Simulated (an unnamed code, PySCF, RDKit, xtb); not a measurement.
**Which structure has the formula [Si2H3S2]−?**

Given the formula [Si2H3S2]− (charge -1) and nothing else, which arrangement of the atoms is the most stable in the gas at 298.15 K, and what are its properties?

The funnel: GFN2-xTB relaxations, single points with a density functional, relaxations at PBE-D3(BJ)/def2-SVPD, harmonic vibrations, and a last energy at a higher level. All values are calculated.

7 further runs of the same task are left out: 7 set aside as unsound or not needed.

## 1. Possible bonding patterns

All bonding patterns within simple valence rules are listed by program: one Lewis structure each, at most two rings and one unusual centre or charged pair. O–O, O–halogen and N–halogen bonds and N–N–N chains are not drawn. That gives 111 candidates.

c004 [SiH2-]S[SiH]=S; c015 S1[Si@H]2[SH]=[Si@H-]12; c019 [SiH][SiH2]S[S-]; c026 [SiH3]S[Si-]=S; c058 [Si-]#[SH]=[SiH]S; c067 [SiH-]=[S@@H]1=[SiH]S1; c075 [SiH3][Si](=S)[S-]; c079 [SiH3][Si]#S[S-]; c088 [Si-]#SS[SiH3]; c091 [SiH]1=[S@]2[SiH-][S@H]12; c093 [SiH2]=[Si]=[SH][S-]; c094 [SiH-]1[Si@H]2S[S@H]12; c103 [Si-]1=[S@H]2=[SH][Si@H]12; c116 [Si]=[SH][SiH2][S-]; c117 [SiH-]=[SiH][SH]=S; c123 [SiH2]=[SH]#[Si][S-]; c131 [S-]/[SiH]=[Si-]\[SH2+]; c142 [SiH2]1[Si-]2[SH]=[S@]12; c152 [SiH]#S(=[SiH-])S; c167 [S-][SH]1[SiH]=[SiH]1; c168 S/[Si-]=[SiH]\S; c202 [Si-]1=[S@@H]2=[SH][Si@H]12; c204 [SiH-]1[Si@@H]2[SH]=[S@]12; c209 [Si-]#[S@@H]1[SiH2]S1; c224 [S-]/[SiH]=[SiH]/S; c225 [SiH2-][Si]1=[SH]S1; c232 S[S@@H]1[Si-]=[SiH]1; c234 [SiH][Si@H]([S-])S; c245 [SiH][SiH2]S[S-] (triplet); c248 [Si-]#[SH]=S=[SiH2]; c308 [Si-]#S[SiH2]S; c311 [SiH][S@H](#[SiH])[S-]; c338 [Si-]#S([SiH3])=S; c347 [SiH2-][SiH]1SS1; c359 [Si-]1=[S@]2[SiH2][S@H]12; c362 [SiH-]=[Si@@H-]1S[SH+]1; c363 [Si-]1=S=[SH][SiH2]1; c373 [S-]/[SiH]=[Si-]/[SH2+]; c404 [SiH2-]S[Si]#[SH]; c405 S/[Si-]=[Si-]\[SH2+]; and 71 more.

Candidates are built by distance geometry, with a force field where one applies, in up to four conformers (letters a to d). 10 starts with atoms placed at random are added, to find patterns that the rules miss.

## 2. First filter: tight binding

All 141 starts are relaxed the same way. One of them, c778a (enumerated, embedded by distance geometry and MMFF94), in full:

Input file start.xyz:

```xyz
7
c778a
S     -0.783494    -0.772056    -0.151486
S      1.709055     1.298719    -0.973922
Si    -2.552615     0.394268    -0.643019
Si     0.368828     0.776700     0.630895
H     -2.978898     1.107695     0.571250
H     -0.285614    -0.842162    -1.377406
H      2.275779     0.070698    -1.130691
```

The run is started by

```sh
$ xtb start.xyz --gfn 2 --opt --chrg -1
```

What it wrote (excerpt; [...] marks lines left out):

```text
* xtb version 6.7.1
[...]
          :  # basis functions                  43          :
[...]
          :  # electrons                        24          :
[...]
          :  Hamiltonian                  GFN2-xTB          :
[...]
          :  net charge                         -1          :
          :  unpaired electrons                  0          :
[...]
   *** convergence criteria satisfied after 19 iterations ***
[...]
   *** GEOMETRY OPTIMIZATION CONVERGED AFTER 76 ITERATIONS ***
[...]
   *** convergence criteria satisfied after 3 iterations ***
[...]
         ::                     SUMMARY                     ::
         :::::::::::::::::::::::::::::::::::::::::::::::::::::
         :: total energy             -11.682191497388 Eh    ::
         :: gradient norm              0.000725067530 Eh/a0 ::
         :: HOMO-LUMO gap              1.468759749073 eV    ::
         ::.................................................::
         :: SCC energy               -11.739084746924 Eh    ::
         :: -> isotropic ES            0.128583335877 Eh    ::
         :: -> anisotropic ES         -0.026604568697 Eh    ::
         :: -> anisotropic XC         -0.039632406996 Eh    ::
         :: -> dispersion             -0.006950698895 Eh    ::
         :: repulsion energy           0.056893249536 Eh    ::
         :: add. restraining           0.000000000000 Eh    ::
         :: total charge              -1.000000000000 e     ::
         :::::::::::::::::::::::::::::::::::::::::::::::::::::
[...]
        12        2.0000           -0.1279502              -3.4817 (HOMO)
        13                         -0.0739742              -2.0129 (LUMO)
[...]
          | TOTAL ENERGY              -11.682191497388 Eh   |
          | GRADIENT NORM               0.000725067530 Eh/α |
          | HOMO-LUMO GAP               1.468759749073 eV   |
           -------------------------------------------------
[...]
```

## 3. The minima found

141 of the 141 relaxations converged; 45 ended on a minimum already found. 96 distinct structures remain, the lowest 22 here:

```
label   start           SMILES after     spin  energy (kcal/mol)           note
c075a   drawn     [SiH3][Si](=S)[S-]  singlet                0.0               
c409a   drawn      S=[SiH][SiH2][S-]  singlet                0.6               
c557a   drawn       [SiH-]1S[SiH2]S1  singlet                6.1  bonds changed
c543a   drawn   [S-][Si@@H]1[SiH2]S1  singlet                8.9  bonds changed
c088a   drawn         [SiH3]S[Si-]=S  singlet               11.2  bonds changed
c026b   drawn         [SiH3]S[Si-]=S  singlet               14.3               
c363a   drawn         S=[Si-][SiH2]S  singlet               27.6  bonds changed
c912a   drawn         S=[Si-][SiH2]S  singlet               27.8  bonds changed
c454a   drawn         S=[Si-][SiH2]S  singlet               28.0  bonds changed
c956a   drawn         S=[Si-][SiH2]S  singlet               28.2  bonds changed
 c369  random         S=[Si-][SiH2]S  singlet               28.4               
c116b   drawn         S=[Si-][SiH2]S  singlet               28.5  bonds changed
c004b   drawn        [SiH2-]S[SiH]=S  singlet               28.7               
c308a   drawn         S=[Si-][SiH2]S  singlet               29.0  bonds changed
c004a   drawn        [SiH2-]S[SiH]=S  singlet               31.5               
c224a   drawn     [S-]/[SiH]=[SiH]/S  singlet               33.0               
c941a   drawn     [S-]/[SiH]=[SiH]/S  singlet               34.1  bonds changed
c906a   drawn        [SiH3][si-]1ss1  singlet               34.5  bonds changed
c234a   drawn     [S-]/[SiH]=[SiH]/S  singlet               34.7  bonds changed
c466a   drawn       [SiH-]1[SiH2]SS1  singlet               34.8               
c792a   drawn     [S-]/[SiH]=[SiH]\S  singlet               34.9  bonds changed
c604a   drawn  [SiH2][SiH]([S])[S] ‡  singlet               35.2
```

‡ marks the bonded skeleton alone, with all bonds drawn single: no Lewis structure was assigned that passes a check against the bond lengths.

GFN2-xTB has no spin polarisation, so it can't rank spin states and is rough for open shells.

## 4. Second filter: single points

A choice of the minima (the low ones first, few conformers of a pattern, up to a cap) and the lowest that fell apart get a single point at r2SCAN-D4/def2-SVPD on the tight-binding geometry, and one at HF/STO-3G for comparison. The lowest singlets are also tried as triplets at the same geometry (label ending in t). The first, c075a:

Input file input.yaml:

```yaml
crystal:
  periodic: [false, false, false]
  atoms:
    - {symbol: S, position_ang: [-1.844882, -0.802115, -2.557479]}
    - {symbol: S, position_ang: [1.083390, 1.357150, -2.700167]}
    - {symbol: Si, position_ang: [-0.263334, 0.322383, 0.555164]}
    - {symbol: Si, position_ang: [-0.345239, 0.288924, -1.728971]}
    - {symbol: H, position_ang: [-1.068431, 1.415710, 1.122311]}
    - {symbol: H, position_ang: [1.087357, 0.503571, 1.102069]}
    - {symbol: H, position_ang: [-0.758806, -0.905761, 1.189266]}
basis:
  gaussian: {orbitals: def2-SVPD}
total_charge: -1
hamiltonian: {xc: r2scan, dispersion: d4}
scf: {lower_state_search: "off"}
output: {orbitals: {seedname: orbitals}}
```

The run is started by

```sh
$ dft run input.yaml --threads 2 --pin off --max-ram 4350MiB --events-out events.jsonl --progress --plain --runs-dir runs
```

What it wrote (excerpt; [...] marks lines left out):

```text
Warning: RAYON_NUM_THREADS=2 ignored (pool sized by the plan → 2); use --threads N
Functional definition: r2SCAN
  name "r2SCAN"
[...]
1188 factors; their error is unknown
[...]
mean field -37464.60161200 eV, -1376.7987148220 hartree, gradient 1.9e-6 eV, S^2 0.000000; 0 other end points of the search recorded, 0 dependent functions left out
reference -37464.60162835 eV, -1376.7987154227 hartree; 32, 32 occupied and 94, 94 virtual orbitals, 1188 factors
Total energy: -37464.66523100 eV, -1376.8010527771 hartree
Checks for a lower state left out: stability, starts, cluster_reference, orbital_swaps, neighbouring_geometries, increment
```

It took 1.9 s on 2 threads of Intel Xeon Platinum 8488C (Sapphire Rapids), shared host.

Relative energies in kcal/mol, each column from its lowest structure that stays in one piece:

```
 label                    SMILES     spin  GFN2-xTB  HF/STO-3G  r2SCAN-D4/def2-SVPD
 c075a        [SiH3][Si](=S)[S-]  singlet       0.0       36.5                  0.0
 c543a      [S-][Si@@H]1[SiH2]S1  singlet       8.9       41.3                  3.9
 c557a          [SiH-]1S[SiH2]S1  singlet       6.1        0.0                  7.0
 c088a            [SiH3]S[Si-]=S  singlet      11.2       37.4                  9.0
 c026b            [SiH3]S[Si-]=S  singlet      14.3       38.0                  9.5
 c409a         S=[SiH][SiH2][S-]  singlet       0.6       61.4                 15.8
 c373a  [H][H].[S][Si][SiH][S] ‡  singlet      48.5      128.5                 60.4
c557at          [SiH-]1S[SiH2]S1  triplet         –          –                 61.1
c075at        [SiH3][Si](=S)[S-]  triplet         –          –                 62.6
c543at      [S-][Si@@H]1[SiH2]S1  triplet         –          –                 86.7
```

‡ marks the bonded skeleton alone, with all bonds drawn single: no Lewis structure was assigned that passes a check against the bond lengths.

## 5. A second chance for lost patterns

Some ordinary bonding patterns rearranged or fell apart under GFN2-xTB. Their starts are relaxed at r2SCAN-D4/def2-SVPD instead (label ending in r). The first, c793ar:

Input file input.yaml:

```yaml
crystal:
  periodic: [false, false, false]
  atoms:
    - {symbol: S, position_ang: [-1.453845, -1.117300, -1.606860]}
    - {symbol: S, position_ang: [0.489495, -1.771476, -1.595881]}
    - {symbol: Si, position_ang: [-0.750706, 1.792407, 0.387104]}
    - {symbol: Si, position_ang: [-1.111971, 0.954058, -1.636358]}
    - {symbol: H, position_ang: [-0.099120, 0.855096, 1.308703]}
    - {symbol: H, position_ang: [-0.051740, 3.118477, 0.335547]}
    - {symbol: H, position_ang: [0.793887, -1.688638, -0.288627]}
basis:
  gaussian: {orbitals: def2-SVPD}
total_charge: -1
hamiltonian: {xc: r2scan, dispersion: d4}
scf: {lower_state_search: "off"}
relax: {f_tol: 0.01}
output: {orbitals: {seedname: orbitals}}
```

The run is started by

```sh
$ dft run input.yaml --threads 2 --pin off --max-ram 4350MiB --events-out events.jsonl --progress --plain --runs-dir runs
```

What it wrote (excerpt; [...] marks lines left out):

```text
Warning: RAYON_NUM_THREADS=2 ignored (pool sized by the plan → 2); use --threads N
[...]
[... 2 set-up lines as earlier in the session ...]
[...]
1188 factors; their error is unknown
[...]
mean field -37460.63106982 eV, -1376.6528000881 hartree, gradient 2.3e-6 eV, S^2 0.000000; 0 other end points of the search recorded, 0 dependent functions left out
[...]
reference -37460.63108563 eV, -1376.6528006692 hartree; 32, 32 occupied and 94, 94 virtual orbitals, 1188 factors
[...]
Atom 3 at    -1.426008     1.113155    -1.550155 Å, force     0.002282     0.004235    -0.000613 eV/Å
Atom 4 at     0.777287     1.036703     0.583222 Å, force    -0.001419    -0.001777    -0.000788 eV/Å
Atom 5 at    -0.479696     3.030812     0.547748 Å, force    -0.002292    -0.001995    -0.002025 eV/Å
Atom 6 at     0.303966    -1.512206     0.050821 Å, force     0.000711     0.000323     0.001418 eV/Å
Dipole moment:     0.015246    -0.128118    -0.161760 e Å
Checks for a lower state left out: stability, starts, cluster_reference, orbital_swaps, neighbouring_geometries, increment
```

Run time: 56 s. Hardware: 2 threads of Intel Xeon Platinum 8488C (Sapphire Rapids), shared host.

Energies at r2SCAN-D4/def2-SVPD after that relaxation, from the lowest structure of the screen (which was not relaxed at this level):

```
 label                 SMILES     spin  energy (kcal/mol)
c793ar    [SiH2][Si][S][SH] ‡  singlet               72.8
c167ar  [S][SH]1[SiH][SiH]1 ‡  singlet              108.8
c703ar    [SiH][S][SiH2][S] ‡  singlet               22.6
c941ar  [S][SiH]1[SiH][SH]1 ‡  singlet               32.3
```

‡ marks the bonded skeleton alone, with all bonds drawn single: no Lewis structure was assigned that passes a check against the bond lengths.

## 6. Third filter: density-functional geometries

6 candidates are relaxed at PBE-D3(BJ)/def2-SVPD (chosen among the lowest in one piece). The first, c075a:

Input file input.yaml:

```yaml
crystal:
  periodic: [false, false, false]
  atoms:
    - symbol: S
      position_ang: [-1.844882, -0.802115, -2.557479]
    - symbol: S
      position_ang: [1.083390, 1.357150, -2.700167]
    - symbol: Si
      position_ang: [-0.263334, 0.322383, 0.555164]
    - symbol: Si
      position_ang: [-0.345239, 0.288924, -1.728971]
    - symbol: H
      position_ang: [-1.068431, 1.415710, 1.122311]
    - symbol: H
      position_ang: [1.087357, 0.503571, 1.102069]
    - symbol: H
      position_ang: [-0.758806, -0.905761, 1.189266]
basis:
  gaussian:
    orbitals: def2-SVPD
total_charge: -1
hamiltonian:
  xc: {name: PBE}
  dispersion: d3bj
scf:
  lower_state_search: off
relax:
  f_tol: 0.003
```

The run is started by

```sh
$ dft run input.yaml --threads 2 --pin off --max-ram 4350MiB --events-out events.jsonl --progress --plain --runs-dir runs
```

What it wrote (excerpt; [...] marks lines left out):

```text
Warning: RAYON_NUM_THREADS=2 ignored (pool sized by the plan → 2); use --threads N
[...]
Functional definition: PBE
  name "PBE"
[...]
1188 factors; their error is unknown
[...]
mean field -37449.83106065 eV, -1376.2559070717 hartree, gradient 1.4e-6 eV, S^2 0.000000; 0 other end points of the search recorded, 0 dependent functions left out
[...]
reference -37449.83110973 eV, -1376.2559088753 hartree; 32, 32 occupied and 94, 94 virtual orbitals, 1188 factors
[...]
Atom 3 at    -0.338826     0.275446    -1.809395 Å, force    -0.000079     0.000083     0.000331 eV/Å
Atom 4 at    -1.091529     1.441670     1.104166 Å, force    -0.000334     0.000202    -0.000184 eV/Å
Atom 5 at     1.136196     0.523284     1.117642 Å, force     0.000149     0.000157     0.000040 eV/Å
Atom 6 at    -0.789330    -0.946426     1.206167 Å, force    -0.000122    -0.000048     0.000013 eV/Å
Dipole moment:     0.037559    -0.010816     0.599575 e Å
Checks for a lower state left out: stability, starts, cluster_reference, orbital_swaps, neighbouring_geometries, increment
```

It took 7.5 s on 2 threads of Intel Xeon Platinum 8488C (Sapphire Rapids), shared host.

Energy change by step (eV): 0.0000, -0.0985, -0.1155, -0.1156, -0.1156, -0.1157.

After the run. Bond lengths: S1–Si4 2.029 Å, S2–Si4 2.029 Å, Si3–Si4 2.365 Å, Si3–H5 1.515 Å, Si3–H6 1.513 Å, Si3–H7 1.513 Å. Angles: S1–Si4–S2 134.3°, S1–Si4–Si3 112.7°, S2–Si4–Si3 112.9°, Si4–Si3–H5 110.6°, Si4–Si3–H6 114.1°, Si4–Si3–H7 114.0°, H5–Si3–H6 105.5°, H5–Si3–H7 105.5°, H6–Si3–H7 106.5°.

## 7. Ranking at PBE-D3(BJ)/def2-SVPD

```
label     spin  r2SCAN-D4/def2-SVPD (kcal/mol)  PBE-D3(BJ)/def2-SVPD, relaxed (kcal/mol)   time                   note
c075a  singlet                             0.0                                       0.0  7.5 s                       
c557a  singlet                             7.0                                       3.0   16 s                       
c409a  singlet                            15.8                                       4.3   17 s  same minimum as c543a
c543a  singlet                             3.9                                       4.3   10 s                       
c088a  singlet                             9.0                                       6.3  9.6 s                       
c026b  singlet                             9.5                                       8.0   11 s
```

c075a: Bond lengths: S1–Si4 2.029 Å, S2–Si4 2.029 Å, Si3–Si4 2.365 Å, Si3–H5 1.515 Å, Si3–H6 1.513 Å, Si3–H7 1.513 Å. Angles: S1–Si4–S2 134.3°, S1–Si4–Si3 112.7°, S2–Si4–Si3 112.9°, Si4–Si3–H5 110.6°, Si4–Si3–H6 114.1°, Si4–Si3–H7 114.0°, H5–Si3–H6 105.5°, H5–Si3–H7 105.5°, H6–Si3–H7 106.5°.

c557a: Bond lengths: S1–Si3 2.371 Å, S2–Si3 2.371 Å, S1–Si4 2.140 Å, S2–Si4 2.140 Å, Si3–H5 1.564 Å, Si4–H6 1.521 Å, Si4–H7 1.516 Å. Some angles: S1–Si3–S2 89.3°, Si3–S1–Si4 78.6°, Si3–S2–Si4 78.6°, S1–Si4–S2 102.2°, S1–Si3–H5 92.5°, S2–Si3–H5 92.5°, S1–Si4–H6 112.9°, S1–Si4–H7 111.4°, S2–Si4–H6 112.9°, S2–Si4–H7 111.4°.

c409a: Bond lengths: S1–Si3 2.039 Å, S2–Si3 2.275 Å, S2–Si4 2.193 Å, Si3–Si4 2.311 Å, Si3–H5 1.515 Å, Si4–H6 1.518 Å, Si4–H7 1.512 Å. Some angles: S1–Si3–S2 123.8°, S1–Si3–Si4 129.1°, S2–Si3–Si4 57.1°, Si3–S2–Si4 62.2°, S2–Si4–Si3 60.6°, S1–Si3–H5 118.4°, S2–Si3–H5 103.6°, Si4–Si3–H5 108.4°, S2–Si4–H6 113.0°, S2–Si4–H7 112.7°.

c543a: Bond lengths: S1–Si3 2.039 Å, S2–Si3 2.275 Å, S2–Si4 2.193 Å, Si3–Si4 2.311 Å, Si3–H5 1.515 Å, Si4–H6 1.512 Å, Si4–H7 1.518 Å. Some angles: S1–Si3–S2 123.8°, S1–Si3–Si4 129.1°, S2–Si3–Si4 57.1°, Si3–S2–Si4 62.3°, S2–Si4–Si3 60.6°, S1–Si3–H5 118.4°, S2–Si3–H5 103.6°, Si4–Si3–H5 108.4°, S2–Si4–H6 112.7°, S2–Si4–H7 113.0°.

## 8. Are they minima? Harmonic frequencies

The lowest few in one piece go on as finalists (c026b drops out). Harmonic vibrations at PBE-D3(BJ)/def2-SVPD test each finalist and give the zero-point energy and the thermal terms. The first, c075a:

Input file input.yaml:

```yaml
crystal:
  periodic: [false, false, false]
  atoms:
    - symbol: S
      position_ang: [-1.892401, -0.819477, -2.520816]
    - symbol: S
      position_ang: [1.116886, 1.397556, -2.669660]
    - symbol: Si
      position_ang: [-0.250940, 0.307808, 0.554090]
    - symbol: Si
      position_ang: [-0.338826, 0.275446, -1.809395]
    - symbol: H
      position_ang: [-1.091529, 1.441670, 1.104166]
    - symbol: H
      position_ang: [1.136196, 0.523284, 1.117642]
    - symbol: H
      position_ang: [-0.789330, -0.946426, 1.206167]
basis:
  gaussian:
    orbitals: def2-SVPD
total_charge: -1
scf:
  lower_state_search: "off"
hamiltonian:
  xc: {name: PBE}
  dispersion: d3bj
phonons: {}
```

The run is started by

```sh
$ dft run input.yaml --threads 2 --pin off --max-ram 4350MiB --events-out events.jsonl --progress --plain --runs-dir runs
```

What it wrote (excerpt; [...] marks lines left out):

```text
Warning: RAYON_NUM_THREADS=2 ignored (pool sized by the plan → 2); use --threads N
[... 2 set-up lines as earlier in the session ...]
[...]
1188 factors; their error is unknown
[...]
mean field -37449.94926618 eV, -1376.2602510446 hartree, gradient 1.6e-6 eV, S^2 0.000000; 0 other end points of the search recorded, 0 dependent functions left out
[...]
reference -37449.94931607 eV, -1376.2602528783 hartree; 32, 32 occupied and 94, 94 virtual orbitals, 1188 factors
[...]
1188 factors; their error is unknown
[...]
WARN: phonons: modes at or below zero, which the zero-point energy, F, S and C_V leave out: 1, the lowest at -26.18 cm⁻¹. A minimum has none, and a first-order saddle one
[...]
Atom 4 at    -1.091529     1.441670     1.104166 Å, force    -0.000337     0.000192    -0.000187 eV/Å
Atom 5 at     1.136196     0.523284     1.117642 Å, force     0.000153     0.000153     0.000046 eV/Å
Atom 6 at    -0.789330    -0.946426     1.206167 Å, force    -0.000125    -0.000047     0.000007 eV/Å
Dipole moment:     0.037558    -0.010816     0.599575 e Å
Vibrations: -26.18 112.94 175.83 187.17 362.71 460.00 493.93 543.55 718.50 834.56 902.28 907.76 2097.07 2108.04 2112.18 cm⁻¹, zero-point energy 0.744930 eV
Checks for a lower state left out: stability, starts, cluster_reference, orbital_swaps, neighbouring_geometries, increment
```

Wall time 49 s (2 threads of Intel Xeon Platinum 8488C (Sapphire Rapids), shared host).

## 9. c075a is a saddle point: moving off it

The lowest mode of c075a is imaginary, 26i cm⁻¹. The structure is pushed 0.25 Å along it and relaxed again.

Input file input.yaml:

```yaml
basis:
  gaussian:
    orbitals: def2-SVPD
crystal:
  periodic: [false, false, false]
  atoms:
    - {symbol: S, position_ang: [-1.894453, -0.811838, -2.512557]}
    - {symbol: S, position_ang: [1.131925, 1.400999, -2.669120]}
    - {symbol: Si, position_ang: [-0.265983, 0.302090, 0.558660]}
    - {symbol: Si, position_ang: [-0.324889, 0.281454, -1.810388]}
    - {symbol: H, position_ang: [-1.281429, 1.284001, 1.121739]}
    - {symbol: H, position_ang: [1.083910, 0.712961, 1.140600]}
    - {symbol: H, position_ang: [-0.615138, -1.051822, 1.172251]}
total_charge: -1
hamiltonian:
  xc: {name: PBE}
  dispersion: d3bj
scf:
  lower_state_search: "off"
relax:
  f_tol: 0.003
```

The run is started by

```sh
$ dft run input.yaml --threads 2 --pin off --max-ram 4350MiB --events-out events.jsonl --progress --plain --runs-dir runs
```

What it wrote (excerpt; [...] marks lines left out):

```text
Warning: RAYON_NUM_THREADS=2 ignored (pool sized by the plan → 2); use --threads N
[...]
[... 2 set-up lines as earlier in the session ...]
[...]
1188 factors; their error is unknown
[...]
mean field -37449.94495277 eV, -1376.2600925298 hartree, gradient 4.5e-6 eV, S^2 0.000000; 0 other end points of the search recorded, 0 dependent functions left out
[...]
reference -37449.94500333 eV, -1376.2600943880 hartree; 32, 32 occupied and 94, 94 virtual orbitals, 1188 factors
[...]
Atom 3 at    -0.329809     0.285452    -1.807394 Å, force     0.000788     0.000409    -0.000094 eV/Å
Atom 4 at    -1.274552     1.275060     1.118066 Å, force    -0.000286    -0.000588    -0.000465 eV/Å
Atom 5 at     1.069503     0.707954     1.146803 Å, force     0.000038     0.000508     0.000825 eV/Å
Atom 6 at    -0.609915    -1.038656     1.172976 Å, force     0.000207    -0.000480    -0.000475 eV/Å
Dipole moment:     0.037591    -0.008046     0.599192 e Å
Checks for a lower state left out: stability, starts, cluster_reference, orbital_swaps, neighbouring_geometries, increment
```

It took 5.4 s on 2 threads of Intel Xeon Platinum 8488C (Sapphire Rapids), shared host.

The energy changes by -0.00 kcal/mol.

[end of part 1 of 2]
